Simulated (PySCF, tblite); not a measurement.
# C₄H₁₁BN₂O₂: geometry, infrared bands and NMR shifts

Aim: predict the infrared bands and NMR shifts of C₄H₁₁BN₂O₂ (`C/C(=C\OB(N)N)CO`).

The runs use tblite 0.8.0 and PySCF 2.14.0, with density-fitted response routines of our own; the level of theory stands in each step. All values are computed, except where a source is named. Atoms are numbered from 0 throughout.

**1. The starting structure**

20 atoms, charge 0, multiplicity 1; geometry from: force field or distance geometry start.

Bonds of the start (Å): C0–C1 1.51, C1–C2 1.31, C2–O3 1.38, O3–B4 1.48, B4–N5 1.53, B4–N6 1.52, C1–C7 1.50, C7–O8 1.40, C0–H9 1.10, C0–H10 1.10, C0–H11 1.12, C2–H12 1.09, N5–H13 1.05, N5–H14 1.05, N6–H15 1.04, N6–H16 1.06, C7–H17 1.11, C7–H18 1.12, O8–H19 1.01.

**2. Geometry optimisation with GFN2-xTB**

What the job is given:

```
{"job": {"kind": "relax", "xc": "GFN2-xTB", "basis": "xTB"}, "charge": 0, "multiplicity": 1}
C      1.760300    -1.113100     0.817200
C      1.237500    -0.181700    -0.243400
C     -0.038200     0.116200    -0.331100
O     -0.984100    -0.405100     0.534500
B     -2.392400     0.001100     0.333300
N     -2.598700     1.402900    -0.235800
N     -3.330800    -1.074400    -0.193900
C      2.204600     0.432000    -1.213600
O      3.172400     1.194500    -0.542200
H      2.521900    -1.766500     0.373400
H      2.160900    -0.592000     1.697600
H      0.945000    -1.782500     1.204700
H     -0.334900     0.801300    -1.119100
H     -1.724000     1.982000    -0.224000
H     -3.406000     1.913400     0.211600
H     -2.847800    -1.485900    -1.014600
H     -3.416700    -1.839600     0.535300
H      2.696500    -0.333800    -1.852800
H      1.660500     1.174700    -1.853600
H      2.708900     1.567300     0.268500
```

On the command line:

```
$ OMP_NUM_THREADS=1 python probes_run.py task.json out
```

This one command runs all jobs of the session in turn.

The log of the run:

```text
step      E/eV     max force
  0    -799.12662    3.449
  1    -799.63158    2.286
  2    -799.95597    1.155
  3    -800.03143    0.962
  4    -800.07149    0.611
  5    -800.12478    0.515
  6    -800.16273    0.607
  7    -800.21229    0.646
  8    -800.26192    0.488
  9    -800.31711    0.458
 10    -800.36239    0.460
 11    -800.39279    0.477
 12    -800.41453    0.610
 13    -800.43473    0.476
 14    -800.45678    0.404
 15    -800.48071    0.274
 16    -800.48925    0.256
 17    -800.50498    0.260
 18    -800.51499    0.232
 19    -800.52256    0.204
 20    -800.52856    0.207
 21    -800.53342    0.180
 22    -800.53804    0.157
 23    -800.54136    0.146
 24    -800.54463    0.136
 25    -800.54795    0.164
 26    -800.55180    0.207
 27    -800.55653    0.199
 28    -800.56274    0.203
 29    -800.56929    0.192
 30    -800.57538    0.197
 31    -800.58086    0.221
 32    -800.58536    0.176
 33    -800.59013    0.213
 34    -800.59602    0.189
 35    -800.60242    0.212
 36    -800.60762    0.199
 37    -800.61297    0.195
 38    -800.61844    0.234
 39    -800.62333    0.172
 40    -800.62859    0.164
 41    -800.63393    0.208
 42    -800.64388    0.314
 43    -800.66009    0.370
 44    -800.67017    0.836
 45    -800.68703    0.539
 46    -800.70391    0.421
 47    -800.72713    0.533
 48    -800.75687    0.470
 49    -800.75298    1.765
 50    -800.79210    1.023
 51    -800.82292    0.864
 52    -800.85440    0.743
 53    -800.88250    0.761
 54    -800.91146    0.615
 55    -800.92524    0.776
 56    -800.94116    0.450
 57    -800.95692    0.438
 58    -800.98246    0.749
 59    -800.99770    0.249
 60    -801.00451    0.276
 61    -801.02041    0.300
 62    -801.03194    0.305
 63    -801.04245    0.210
 64    -801.04803    0.250
 65    -801.05381    0.366
 66    -801.05993    0.153
 67    -801.06628    0.139
 68    -801.06880    0.152
 69    -801.07300    0.129
 70    -801.07522    0.112
 71    -801.07653    0.067
 72    -801.07730    0.078
 73    -801.07818    0.109
 74    -801.07900    0.090
 75    -801.07969    0.071
 76    -801.08028    0.063
 77    -801.08088    0.088
 78    -801.08147    0.105
 79    -801.08198    0.083
 80    -801.08240    0.054
 81    -801.08282    0.065
 82    -801.08326    0.070
 83    -801.08368    0.070
 84    -801.08404    0.044
 85    -801.08433    0.044
 86    -801.08461    0.054
 87    -801.08489    0.052
 88    -801.08516    0.044
 89    -801.08543    0.047
 90    -801.08574    0.045
 91    -801.08609    0.065
 92    -801.08644    0.064
 93    -801.08676    0.042
 94    -801.08704    0.038
 95    -801.08728    0.039
 96    -801.08749    0.044
 97    -801.08770    0.046
 98    -801.08794    0.040
 99    -801.08822    0.035
100    -801.08855    0.040
101    -801.08894    0.041
102    -801.08935    0.044
103    -801.08971    0.047
104    -801.09000    0.042
105    -801.09025    0.034
106    -801.09051    0.036
107    -801.09075    0.034
108    -801.09094    0.028
109    -801.09108    0.027
110    -801.09119    0.026
111    -801.09131    0.030
112    -801.09145    0.030
113    -801.09154    0.023
114    -801.09159    0.017
115    -801.09162    0.018
116    -801.09165    0.019
117    -801.09170    0.016
118    -801.09175    0.020
119    -801.09182    0.024
120    -801.09191    0.024
121    -801.09201    0.018
122    -801.09212    0.021
123    -801.09221    0.018
124    -801.09226    0.020
125    -801.09231    0.021
126    -801.09238    0.020
127    -801.09245    0.017
128    -801.09250    0.012
129    -801.09253    0.013
130    -801.09257    0.015
131    -801.09261    0.014
132    -801.09266    0.014
133    -801.09271    0.013
134    -801.09274    0.016
135    -801.09277    0.017
136    -801.09281    0.018
137    -801.09286    0.012
138    -801.09289    0.008
```

The steps of the relaxation: (not every step is listed)

| step | energy from step 0 (eV) | largest force (eV/Å) |
| --- | --- | --- |
| 0 | 0.0000 | 3.4489 |
| 1 | -0.5050 | 2.2856 |
| 2 | -0.8293 | 1.1552 |
| 3 | -0.9048 | 0.9617 |
| 4 | -0.9449 | 0.6109 |
| 5 | -0.9982 | 0.5152 |
| 6 | -1.0361 | 0.6073 |
| 7 | -1.0857 | 0.6464 |
| 8 | -1.1353 | 0.4877 |
| 20 | -1.4019 | 0.2069 |
| 32 | -1.4587 | 0.1762 |
| 44 | -1.5435 | 0.8363 |
| 56 | -1.8145 | 0.4501 |
| 68 | -1.9422 | 0.1516 |
| 80 | -1.9558 | 0.0541 |
| 92 | -1.9598 | 0.0638 |
| 104 | -1.9634 | 0.0423 |
| 116 | -1.9650 | 0.0187 |
| 128 | -1.9659 | 0.0124 |
| 133 | -1.9661 | 0.0132 |
| 134 | -1.9661 | 0.0158 |
| 135 | -1.9661 | 0.0166 |
| 136 | -1.9662 | 0.0179 |
| 137 | -1.9662 | 0.0116 |
| 138 | -1.9663 | 0.0081 |

Close pairs (by a distance rule), those that changed most:

| bond | before (Å) | after (Å) | change (Å) |
| --- | --- | --- | --- |
| B4–N5 | 1.527 | 1.413 | -0.114 |
| B4–N6 | 1.522 | 1.409 | -0.113 |
| O3–B4 | 1.479 | 1.382 | -0.097 |
| N6–H16 | 1.060 | 1.002 | -0.058 |
| N5–H14 | 1.055 | 1.002 | -0.053 |
| N5–H13 | 1.049 | 1.003 | -0.046 |
| O8–H19 | 1.006 | 0.963 | -0.042 |
| C0–H11 | 1.124 | 1.086 | -0.038 |

The final coordinates are the input of the step that follows.

**3. Infrared spectrum with GFN2-xTB**

What the job is given:

```
{"job": {"kind": "ir", "xc": "GFN2-xTB", "basis": "xTB"}, "charge": 0, "multiplicity": 1}
C      1.738853    -1.289214     0.604300
C      1.340525    -0.201713    -0.347228
C      0.071034     0.109696    -0.607054
O     -0.973711    -0.569268    -0.088214
B     -2.275868    -0.106871    -0.056428
N     -2.642456     1.222825    -0.362800
N     -3.246127    -1.052563     0.328677
C      2.465753     0.589086    -0.957269
O      3.142323     1.383573     0.000942
H      2.159824    -2.133892     0.058797
H      2.501414    -0.918847     1.288207
H      0.874421    -1.629318     1.166782
H     -0.166379     0.915536    -1.298355
H     -1.985139     1.951642    -0.567712
H     -3.588482     1.547447    -0.304769
H     -4.222681    -0.850383     0.422255
H     -3.004096    -2.004573     0.526778
H      3.232291    -0.078628    -1.359595
H      2.087459     1.222947    -1.773011
H      2.485893     1.903195     0.477798
```

The log of the run:

```text
mode    cm-1     km/mol
  1      29.7      0.18
  2      52.0      1.73
  3      72.2      1.30
  4     112.1      1.51
  5     131.7      0.28
  6     192.5      0.59
  7     228.2      0.99
  8     243.9      0.59
  9     280.5     33.85
 10     320.5     62.13
 11     348.2    170.94
 12     362.8    250.76
 13     385.3     48.51
 14     409.3     49.25
 15     440.9      1.17
 16     465.5     19.15
 17     484.4      9.97
 18     516.9     71.18
 19     591.3      7.34
 20     793.4      6.58
 21     830.3      3.75
 22     847.3      6.23
 23     861.5     11.72
 24     869.9     12.55
 25     936.7      8.91
 26    1032.9     37.56
 27    1044.7    123.02
 28    1053.5      9.40
 29    1141.3     49.71
 30    1193.7     27.78
 31    1224.0     29.79
 32    1269.4    998.57
 33    1289.0     64.11
 34    1340.5     21.54
 35    1343.3     25.96
 36    1368.6    281.54
 37    1395.8      5.02
 38    1469.3      0.12
 39    1472.5      6.64
 40    1483.3      0.66
 41    1522.3    189.16
 42    1532.4    153.01
 43    1722.7     96.21
 44    2867.0     79.03
 45    2965.9     27.33
 46    2972.3     79.01
 47    2994.4     36.06
 48    3016.4     27.15
 49    3057.3     18.59
 50    3540.4      1.87
 51    3545.8      4.14
 52    3549.0      5.89
 53    3581.7      0.44
 54    3591.4      1.07
```

Which atoms move in the most intense modes:

| cm⁻¹ | km/mol | atoms |
| --- | --- | --- |
| 348 | 170.9 | H15 19 %, C2 18 %, H13 18 % |
| 363 | 250.8 | H15 24 %, H19 18 %, H13 11 % |
| 1045 | 123.0 | C7 43 %, O8 36 % |
| 1269 | 998.6 | B4 48 %, O3 23 % |
| 1369 | 281.5 | B4 63 % |
| 1522 | 189.2 | H15 38 %, H16 37 %, N6 17 % |
| 1532 | 153.0 | H14 40 %, H13 40 %, N5 15 % |
| 1723 | 96.2 | C1 51 %, C2 44 % |

**4. Nuclear shieldings: PBE0/pcSseg-1**

Settings changed since step 3:

```diff
@@ -1,2 +1,2 @@
-{"job": {"kind": "ir", "xc": "GFN2-xTB", "basis": "xTB"}, "charge": 0, "multiplicity": 1}
+{"job": {"kind": "nmr", "xc": "PBE0", "basis": "pcSseg-1"}, "charge": 0, "multiplicity": 1}
 C      1.738853    -1.289214     0.604300
```

Level: GIAO PBE0/pcSseg-1 NMR shielding, non-relativistic, gas phase.

The log of the run:

```text
coarse grid: 16552 points
cycle   1  E = -443.1693919251  dE =  1.301e+00  |g| = 9.205e-01  |ddm| = 3.905e+00
cycle   2  E = -443.0496212483  dE =  1.198e-01  |g| = 1.242e+00  |ddm| = 1.543e+00
cycle   3  E = -443.3314316420  dE = -2.818e-01  |g| = 1.219e-01  |ddm| = 9.738e-01
cycle   4  E = -443.3339382047  dE = -2.507e-03  |g| = 4.996e-02  |ddm| = 1.235e-01
cycle   5  E = -443.3343991448  dE = -4.609e-04  |g| = 1.665e-02  |ddm| = 4.482e-02
cycle   6  E = -443.3344564705  dE = -5.733e-05  |g| = 5.700e-03  |ddm| = 1.828e-02
cycle   7  E = -443.3344637966  dE = -7.326e-06  |g| = 1.144e-03  |ddm| = 5.299e-03
final grid: 159536 points
cycle   8  E = -443.4005574815  dE = -3.702e-05  |g| = 1.405e-02  |ddm| = 2.998e-02
cycle   9  E = -443.4005202402  dE =  3.724e-05  |g| = 2.007e-02  |ddm| = 2.099e-02
cycle  10  E = -443.4005947705  dE = -7.453e-05  |g| = 2.051e-03  |ddm| = 1.304e-02
cycle  11  E = -443.4005956454  dE = -8.749e-07  |g| = 3.383e-04  |ddm| = 1.749e-03
cycle  12  E = -443.4005956635  dE = -1.803e-08  |g| = 1.862e-04  |ddm| = 4.190e-04
cycle  13  E = -443.4005956713  dE = -7.808e-09  |g| = 3.281e-05  |ddm| = 1.693e-04
cycle  14  E = -443.4005956715  dE = -2.204e-10  |g| = 1.027e-05  |ddm| = 3.107e-05
converged SCF energy = -443.4005956715

GIAO shielding tensors (ppm)
atom      isotropic    diamagn.    paramagn.     s11        s22        s33       span
  0 C      173.603     247.681     -74.077    158.387    176.976    185.446     27.059
  1 C       60.246     263.570    -203.325    -37.514     63.324    154.927    192.441
  2 C       43.778     255.873    -212.095    -48.376     81.312     98.397    146.773
  3 O      190.313     399.085    -208.772    119.937    136.764    314.237    194.300
  4 B       80.261     194.662    -114.402     58.043     85.495     97.243     39.199
  5 N      225.707     318.817     -93.110    198.632    221.491    256.998     58.366
  6 N      219.614     316.664     -97.050    190.124    204.835    263.883     73.759
  7 C      116.860     243.567    -126.707     92.028    112.747    145.807     53.778
  8 O      280.818     389.869    -109.050    210.989    287.883    343.583    132.594
  9 H       30.227      29.434       0.793     26.300     27.018     37.362     11.062
 10 H       29.651      29.934      -0.283     24.707     28.954     35.291     10.584
 11 H       29.151      32.137      -2.986     23.643     29.993     33.819     10.177
 12 H       25.079      35.744     -10.665     21.483     23.321     30.433      8.950
 13 H       29.979      34.367      -4.389     22.593     28.410     38.933     16.340
 14 H       30.123      30.348      -0.225     23.496     27.348     39.526     16.031
 15 H       30.184      29.444       0.740     23.533     27.582     39.436     15.904
 16 H       29.834      32.190      -2.356     23.111     27.416     38.976     15.866
 17 H       27.537      28.678      -1.141     24.012     26.982     31.616      7.604
 18 H       27.522      30.658      -3.136     22.991     27.946     31.629      8.638
 19 H       32.255      33.946      -1.691     24.546     30.416     41.803     17.257
```

Wall time 33 s (1 thread of Arm Neoverse V2, shared host); peak memory 0.93 GiB.

The references, computed at this level on geometries of the same kind, shield at (ppm): ¹H TMS 31.72, ¹³C TMS 186.9, ¹⁵N NH3 267.7, ¹⁷O H2O 336.1, ¹¹B BF3·OEt2 100.1. Their shielding less the atom's gives the shift. The references are single molecules in the gas phase, so shifts against H2O, NH3, PH3, H3PO4 or CFCl3 are not on the usual liquid scales and can be off by tens of ppm. Atoms listed in one row are averaged.

| atoms | environment | σ (ppm) | δ (ppm) | δ scaled to CDCl3 |
| --- | --- | --- | --- | --- |
| C2 | alkene carbon bearing oxygen | 43.8 | 143.1 | 137.8 |
| C1 | β carbon of an enol-ether or enamine type C=C | 60.2 | 126.7 | 121.7 |
| C7 | allylic sp3 CH2 bonded to O | 116.9 | 70.1 | 66.5 |
| C0 | allylic methyl carbon | 173.6 | 13.3 | 11.1 |
| H12 | hydrogen on an alkene carbon bearing oxygen | 25.08 | 6.64 | 6.36 |
| H17, H18 | hydrogen on an allylic sp3 CH2 bonded to O | 27.53 | 4.19 | 4.05 |
| H9, H10, H11 | hydrogen on an allylic methyl carbon | 29.68 | 2.04 | 2.03 |
| H13, H14, H15, H16 | hydrogen on a nitrogen bonded to B | 30.03 | 1.69 | – |
| H19 | hydrogen on an alcohol oxygen | 32.26 | -0.54 | – |
| O3 | oxygen bonded to C, B | 190.3 | 145.8 | – |
| O8 | alcohol oxygen | 280.8 | 55.3 | – |
| B4 | boron bonded to 2 N, O | 80.3 | 19.8 | – |
| N5, N6 | nitrogen bonded to B, 2 H | 222.7 | 45.1 | – |

The scaled column applies a straight-line fit of computed shieldings to shifts measured in CDCl3 (root-mean-square error 0.16 ppm for H, 1.9 ppm for C).

Charges from the same density, by scheme (e):

| atoms | Mulliken | IAO | Hirshfeld | ESP fit |
| --- | --- | --- | --- | --- |
| C0 | -0.14 | -0.43 | -0.13 | -0.22 |
| C1 | -0.54 | -0.06 | -0.03 | -0.03 |
| C2 | 0.27 | 0.04 | 0.02 | -0.20 |
| O3 | -0.48 | -0.38 | -0.15 | -0.26 |
| B4 | 0.56 | 0.44 | 0.22 | 0.92 |
| N5, N6 | -0.50 | -0.62 | -0.28 | -1.17 |
| C7 | 0.18 | -0.05 | 0.00 | 0.11 |
| O8 | -0.46 | -0.56 | -0.24 | -0.60 |

Mayer bond orders: C0–C1 1.06, C1–C2 1.80, C2–O3 0.97, O3–B4 1.02, B4–N5 1.18, B4–N6 1.21, C1–C7 1.06, C7–O8 0.94.

**5. What came out**

| quantity | value |
| --- | --- |
| strongest single infrared mode (GFN2-xTB) | 1269 cm⁻¹, 999 km/mol |
| zero-point energy (GFN2-xTB) | 100.6 kcal/mol |
| ¹³C shifts against TMS (PBE0/pcSseg-1) | 143.1, 126.7, 70.1, 13.3 ppm |
| ¹H shifts against TMS (PBE0/pcSseg-1, means over atoms taken as alike) | 6.64, 4.19, 2.04, 1.69, -0.54 ppm |
| ¹⁷O shifts against H2O (PBE0/pcSseg-1) | 145.8, 55.3 ppm |
| ¹¹B shifts against BF3·OEt2 (PBE0/pcSseg-1) | 19.8 ppm |
| ¹⁵N shifts against NH3 (PBE0/pcSseg-1, means over atoms taken as alike) | 45.1 ppm |

In words: Over 138 steps the energy fell by 1.966 eV; of the close pairs, B4–N5 changed most, 1.527 to 1.413 Å. No mode is imaginary among the 54: a minimum at this level. The strongest single mode, at 1269 cm⁻¹, moves mainly B4 and O3. GFN2-xTB is a fitted tight-binding method: band positions and strengths are rough. Its intensities can rank the bands wrongly.
